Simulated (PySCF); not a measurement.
# One shape, several levels: SbBr3 (SMILES [Br][Sb]([Br])[Br])

Wanted: a comparison of 3 runs (PBE/3-21G, r2SCAN/def2-SVPD, CCSD(T)/def2-SVP) of SbBr3. 

The calculation is run with PySCF 2.14.0.

### 1 The structure to begin with

SbBr3 has 4 atoms, charge 0, and is taken as a singlet. As SMILES, `[Br][Sb]([Br])[Br]`. The shape is that of a PBE0-D4/def2-TZVP optimisation.

Bond lengths: Br1–Sb2 2.498 Å, Sb2–Br3 2.498 Å, Sb2–Br4 2.498 Å. Angles: Br1–Sb2–Br3 98.5°, Br1–Sb2–Br4 98.5°, Br3–Sb2–Br4 98.5°.

### 2 Energy and gradient at PBE/3-21G (run 1)

The input, calc.py:

```python
from pyscf import gto, dft

system = gto.M(
    atom='''
Br     0.903070     0.587230     1.924390
Sb    -0.847580    -0.135960     0.296390
Br     0.387730    -2.036310    -0.752830
Br    -0.443210     1.585030    -1.467950
''',
    max_memory=1860,
    verbose=4,
    basis='3-21g',
)

myscf = dft.RKS(system, xc='pbe')
myscf.grids.level = 5
myscf.conv_tol = 1e-10
myscf.kernel()
if not myscf.converged:
    myscf = myscf.newton().run(myscf.mo_coeff, myscf.mo_occ)

etot = myscf.e_tot
print('E(%s) = %.9f' % ('PBE', etot))
grad = myscf.nuc_grad_method().kernel()
dip = myscf.dip_moment()
pop, q = myscf.mulliken_pop()
```

On the command line:

```bash
OMP_NUM_THREADS=1 python calc.py
```

Standard output:

```text
PySCF version 2.14.0

[... 75 lines left out ...]
converged SCF energy = -13971.9283430642
[... 12 lines left out ...]
Dipole moment(X, Y, Z, Debye): -2.02544, -0.32491,  0.70831
[... 102 lines left out ...]
charge of    3Br =     -0.23873
```

It took 17 s on 1 thread of Arm Neoverse V2, shared host; peak memory 0.95 GiB.

### 3 Energy and forces at r2SCAN/def2-SVPD (core potential) (run 2)

The input, calc.py:

```python
import pyscf.grad
from pyscf import gto, dft

molecule = gto.Mole()
molecule.atom = '''
Br     0.903070     0.587230     1.924390
Sb    -0.847580    -0.135960     0.296390
Br     0.387730    -2.036310    -0.752830
Br    -0.443210     1.585030    -1.467950
'''
molecule.spin = 0
molecule.ecp = {'Sb': 'def2-svp'}
molecule.max_memory = 1860
molecule.verbose = 4
molecule.basis = 'def2-svpd'
molecule.build()

calc0 = dft.RKS(molecule, xc='r2scan')
calc0.conv_tol = 1e-10
calc0.grids.level = 5
calc0.kernel()
if not calc0.converged:
    calc0 = calc0.newton().run(calc0.mo_coeff, calc0.mo_occ)

e_final = calc0.e_tot
print(f'total energy: {e_final:.8f} hartree')
grad = calc0.Gradients().kernel()
calc0.analyze()
```

On the command line:

```bash
OMP_NUM_THREADS=1 python calc.py
```

Standard output:

```text
PySCF version 2.14.0

[... 107 lines left out ...]
MO #3   energy= -482.180018736044  occ= 2
[... 18 lines left out ...]
MO #22  energy= -6.44270796101805  occ= 2
[... 18 lines left out ...]
MO #41  energy= -2.54032038108346  occ= 2
[... 18 lines left out ...]
MO #60  energy= -0.303635722783308 occ= 2
[... 18 lines left out ...]
MO #79  energy= 0.0992634300601394 occ= 0
[... 18 lines left out ...]
MO #98  energy= 0.292440745760253  occ= 0
[... 18 lines left out ...]
MO #117 energy= 0.721478525800807  occ= 0
[... 18 lines left out ...]
MO #136 energy= 1.16139555529138   occ= 0
[... 18 lines left out ...]
MO #155 energy= 54.570261178793    occ= 0
[... 162 lines left out ...]
Dipole moment(X, Y, Z, Debye): -1.96796, -0.31571,  0.68826
```

It took 2.2 min on 1 thread of Arm Neoverse V2, shared host; peak memory 1.9 GiB.

### 4 The energy at CCSD(T)/def2-SVP (core potential) (run 3)

The input, run.py:

```python
from pyscf import gto, cc

system = gto.M(
    atom='''
Br       0.903070       0.587230       1.924390
Sb      -0.847580      -0.135960       0.296390
Br       0.387730      -2.036310      -0.752830
Br      -0.443210       1.585030      -1.467950
''',
    spin=0,
    basis='def2-svp',
    ecp={'Sb': 'def2-svp'},
    max_memory=1860,
    verbose=4,
)

myscf = system.RHF()
myscf.conv_tol = 1e-10
myscf.kernel()
if not myscf.converged:
    myscf = myscf.newton().run(myscf.mo_coeff, myscf.mo_occ)

mycc = cc.CCSD(myscf, frozen=31)
mycc.kernel()
e_t = mycc.ccsd_t()
e_final = mycc.e_tot + e_t
print('E(%s) = %.9f' % ('CCSD(T)', e_final))
dip = myscf.dip_moment()
pop, q = myscf.mulliken_pop()
```

On the command line:

```bash
OMP_NUM_THREADS=1 python run.py
```

Standard output:

```text
PySCF version 2.14.0

[... 62 lines left out ...]
converged SCF energy = -7955.67975262237
[... 12 lines left out ...]
Init t2, MP2 energy = -7956.47730753268  E_corr(MP2) -0.797554910317457
[... 13 lines left out ...]
CCSD converged
[... 3 lines left out ...]
Dipole moment(X, Y, Z, Debye): -2.49180, -0.39972,  0.87141
[... 127 lines left out ...]
charge of    3Br =     -0.34543
```

Wall time 5 min (1 thread of Arm Neoverse V2, shared host); peak memory 1.1 GiB.

### 5 Overview of the runs

```
run                              level  core potential      task    energy (Eh)  dipole moment (D) of the reference  HOMO energy (eV)  LUMO energy (eV)  wall time
  1                          PBE/3-21G               –  gradient  -13971.928343                                2.17             -6.73             -2.71       17 s
  2  r2SCAN/def2-SVPD (core potential)        def2-svp  gradient   -7961.993571                                2.11             -7.42             -2.96    2.2 min
  3  CCSD(T)/def2-SVP (core potential)        def2-svp    energy   -7956.505319                                2.67            -10.31              1.02      5 min
```

### 6 Summary of results

```
                                           quantity           value
                                run 3: total energy  -7956.50532 Eh
        run 3: dipole moment (Hartree–Fock density)          2.67 D
         run 3: HOMO energy (Hartree–Fock orbitals)       -10.31 eV
         run 3: LUMO energy (Hartree–Fock orbitals)         1.02 eV
       run 3: HOMO–LUMO gap (Hartree–Fock orbitals)        11.33 eV
run 3: correlation energy (31 core orbitals frozen)      -825.6 mEh
                              run 3: (T) correction      -20.48 mEh
                               run 3: T1 diagnostic           0.008
```

In words: Totals of different functionals can't be ranked against each other. Some runs of one species differ in core potentials or relativity; totals across that change don't compare. In run 1 relativity is left out where basis or elements ask for it. All runs together took 7.5 min, the longest 5 min.
